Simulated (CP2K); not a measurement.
# ZrH2Cl2 (SMILES [H][Zr]([H])([Cl])[Cl]): GFN2-xTB

What is the vertical ionisation energy of ZrH2Cl2 at GFN2-xTB? 

The results are computed with CP2K 2026.2.

5 further runs of the same task are left out: 1 that didn't finish, 4 set aside as unsound or not needed.

### Step 1. The system as given

The species is ZrH2Cl2 (5 atoms), meant as a singlet with charge 0. SMILES: `[H][Zr]([H])([Cl])[Cl]`. The shape comes from GFN2-xTB, which is rough for such elements, and wasn't checked as a minimum.

Bond lengths: Zr1–Cl4 2.301 Å, Zr1–Cl5 2.300 Å, Zr1–H2 1.811 Å, Zr1–H3 1.812 Å. Angles: Cl4–Zr1–Cl5 98.0°, H2–Zr1–Cl4 108.3°, H2–Zr1–Cl5 108.4°, H3–Zr1–Cl4 108.4°, H3–Zr1–Cl5 108.4°, H2–Zr1–H3 122.5°.

### Step 2. Energy and gradient at GFN2-xTB

Contents of qs.inp:

```
&GLOBAL
   PROJECT_NAME qs
   RUN_TYPE ENERGY_FORCE
   PRINT_LEVEL MEDIUM
&END GLOBAL
&FORCE_EVAL
   METHOD QS
   &DFT
      &QS
         METHOD XTB
         EPS_DEFAULT 1.0E-10
         &XTB
            GFN_TYPE TBLITE
            &TBLITE
               METHOD GFN2
            &END TBLITE
            CHECK_ATOMIC_CHARGES F
         &END XTB
      &END QS
      &POISSON
         PERIODIC NONE
         POISSON_SOLVER ANALYTIC
      &END POISSON
      &SCF
         SCF_GUESS ATOMIC
         EPS_SCF 1.0E-06
         MAX_SCF 150
         ADDED_MOS 4
         &DIAGONALIZATION
            ALGORITHM STANDARD
         &END DIAGONALIZATION
         &MIXING
            METHOD DIRECT_P_MIXING
            ALPHA 0.4
         &END MIXING
         &SMEAR ON
            METHOD FERMI_DIRAC
            ELECTRONIC_TEMPERATURE [K] 300
         &END SMEAR
      &END SCF
      &PRINT
         &MOMENTS
            PERIODIC F
            REFERENCE COM
            MAX_MOMENT 1
         &END MOMENTS
         &MO ON
            ENERGIES T
            OCCUPATION_NUMBERS T
            NDIGITS 6
            &EACH
               QS_SCF 0
            &END EACH
            ADD_LAST NUMERIC
         &END MO
         &HIRSHFELD OFF
         &END HIRSHFELD
      &END PRINT
   &END DFT
   &SUBSYS
      &CELL
         ABC 18.9 19.5 18.7
         PERIODIC NONE
      &END CELL
      &COORD
         Zr     9.268210     9.751565     8.884850
         H      9.082860     9.734905    10.686360
         H     10.888010     9.772055     8.073320
         Cl     8.011990    11.486745     8.044180
         Cl     8.039740     8.013255     8.013640
      &END COORD
   &END SUBSYS
   &PRINT
      &FORCES ON
      &END FORCES
   &END PRINT
&END FORCE_EVAL
```

Run with:

```console
OMP_NUM_THREADS=1 cp2k.psmp -i qs.inp > qs.out 2>&1
```

What it wrote:

```text
CP2K| version string:                                       CP2K version 2026.2
[...]
 GLOBAL| Method name                                                        CP2K
[...]
 GLOBAL| Run type                                                   ENERGY_FORCE
[...]
                             - Atoms:                                          5
[...]
                             - Spherical basis functions:                     29
[...]
 Number of electrons:                                                         20
[...]
  *** SCF run converged in    25 steps ***
[...]
  Fermi energy:                                                -0.38823629739716
[...]
 TB_DIPOLE| Moment [Debye]          1.83301998      -0.00178044       1.26135239
 TB_DIPOLE| Derivative [a.u.]       0.00000000       0.00000000       0.00000000
[...]
 ENERGY| Total FORCE_EVAL ( QS ) energy [hartree]            -11.775224539101023
 FORCES| Atomic forces [hartree/bohr]
 FORCES|   Atom     x               y               z               |f|
 FORCES|      1 -4.14473343E-03  2.05916367E-04 -2.90300931E-03   5.06445257E-03
 FORCES|      2 -1.16403663E-03 -6.71129846E-05  5.87020462E-03   5.98487993E-03
 FORCES|      3  4.95855299E-03  6.35520062E-05 -3.14993504E-03   5.87480871E-03
 FORCES|      4  2.48894473E-04 -4.60159169E-04  1.35241930E-04   5.40356640E-04
 FORCES|      5  1.01322595E-04  2.57803780E-04  4.74977979E-05   2.81042876E-04
 FORCES| Sum     1.08826793E-17  8.07730619E-18 -2.88668828E-18
 FORCES| Total atomic force                                       1.38567151E-17
[...]
```

It took 0.24 s on 1 thread of Arm Neoverse V2, shared host.

### Step 3. The doublet cation

Contents of gas.inp:

```
&GLOBAL
  PROJECT_NAME gas
  RUN_TYPE ENERGY_FORCE
  PRINT_LEVEL MEDIUM
&END GLOBAL
&FORCE_EVAL
  METHOD QUICKSTEP
  &DFT
    CHARGE 1
    MULTIPLICITY 2
    SPIN_POLARIZED T
    &QS
      METHOD XTB
      EPS_DEFAULT 1.0E-10
      &XTB
        GFN_TYPE TBLITE
        &TBLITE
          METHOD GFN2
        &END TBLITE
        CHECK_ATOMIC_CHARGES F
      &END XTB
    &END QS
    &POISSON
      PERIODIC NONE
      POISSON_SOLVER ANALYTIC
    &END POISSON
    &SCF
      SCF_GUESS ATOMIC
      EPS_SCF 1.0E-06
      MAX_SCF 150
      ADDED_MOS 2
      &DIAGONALIZATION
        ALGORITHM STANDARD
      &END DIAGONALIZATION
      &MIXING
        METHOD DIRECT_P_MIXING
        ALPHA 0.4
      &END MIXING
      &SMEAR ON
        METHOD FERMI_DIRAC
        ELECTRONIC_TEMPERATURE [K] 300
      &END SMEAR
    &END SCF
    &PRINT
      &MOMENTS
        PERIODIC F
        REFERENCE COM
        MAX_MOMENT 1
      &END MOMENTS
      &MO ON
        ENERGIES T
        OCCUPATION_NUMBERS T
        NDIGITS 6
        &EACH
          QS_SCF 0
        &END EACH
        ADD_LAST NUMERIC
      &END MO
      &HIRSHFELD OFF
      &END HIRSHFELD
    &END PRINT
  &END DFT
  &SUBSYS
    &CELL
      ABC [angstrom] 18.9 19.5 18.7
      PERIODIC NONE
    &END CELL
    &COORD
      Zr     9.268210     9.751565     8.884850
      H      9.082860     9.734905    10.686360
      H     10.888010     9.772055     8.073320
      Cl     8.011990    11.486745     8.044180
      Cl     8.039740     8.013255     8.013640
    &END COORD
  &END SUBSYS
  &PRINT
    &FORCES ON
    &END FORCES
  &END PRINT
&END FORCE_EVAL
```

Run with:

```console
OMP_NUM_THREADS=1 cp2k.psmp -i gas.inp -o gas.out
```

What it wrote:

```text
CP2K| version string:                                       CP2K version 2026.2
[...]
 GLOBAL| Method name                                                        CP2K
[...]
 GLOBAL| Run type                                                   ENERGY_FORCE
[...]
                             - Atoms:                                          5
[...]
                             - Spherical basis functions:                     29
[...]
 Number of electrons:                                                         10
[...]
  *** SCF run converged in    35 steps ***
[...]
  Fermi energy:                                                -0.63735780784906
[...]
 TB_DIPOLE| Moment [Debye]          1.78375829       0.00512386       1.22881051
 TB_DIPOLE| Derivative [a.u.]       0.00000000       0.00000000       0.00000000
[...]
 ENERGY| Total FORCE_EVAL ( QS ) energy [hartree]            -11.224809938261487
 FORCES| Atomic forces [hartree/bohr]
 FORCES|   Atom     x               y               z               |f|
 FORCES|      1 -2.58604246E-03  1.59076569E-04 -1.86179434E-03   3.19048572E-03
 FORCES|      2 -2.85218333E-03 -1.19486855E-04  1.08533475E-02   1.12224944E-02
 FORCES|      3  9.02877262E-03  1.28364225E-04 -6.48051479E-03   1.11145078E-02
 FORCES|      4 -1.75621192E-03  2.25531574E-03 -1.19637200E-03   3.09871512E-03
 FORCES|      5 -1.83433490E-03 -2.42326968E-03 -1.31466642E-03   3.31139974E-03
 FORCES| Sum    -1.17093835E-17  1.10154941E-16  4.11996826E-18
 FORCES| Total atomic force                                       1.10852130E-16
[...]
```

Run time: 0.28 s. Hardware: 1 thread of Arm Neoverse V2, shared host.

### Step 4. Results

At GFN2-xTB:

```
                                                  quantity         value
                             singlet ZrH2Cl2: total energy  -11.77522 Eh
singlet ZrH2Cl2: dipole moment (from atomic charges alone)        2.23 D
                              singlet ZrH2Cl2: HOMO energy     -12.23 eV
                              singlet ZrH2Cl2: LUMO energy      -9.66 eV
                            singlet ZrH2Cl2: HOMO–LUMO gap       2.57 eV
                 singlet ZrH2Cl2: largest force on an atom    0.308 eV/Å
                              doublet cation: total energy  -11.22481 Eh
        doublet cation: HOMO energy (highest over α and β)     -17.44 eV
         doublet cation: LUMO energy (lowest over α and β)     -17.25 eV
                  doublet cation: largest force on an atom    0.577 eV/Å
        vertical ionisation energy (to the doublet cation)     14.978 eV
```

In words: Removing an electron at fixed nuclei costs 14.98 eV (1445 kJ/mol). The largest force (singlet ZrH2Cl2) is 0.31 eV/Å: the shape isn't a stationary point for this species at this level. No empirical shift is applied, and without it xTB methods put this difference several eV too high. The dipole (singlet ZrH2Cl2) comes from point charges on the atoms alone, without atomic dipoles, so it is partial.
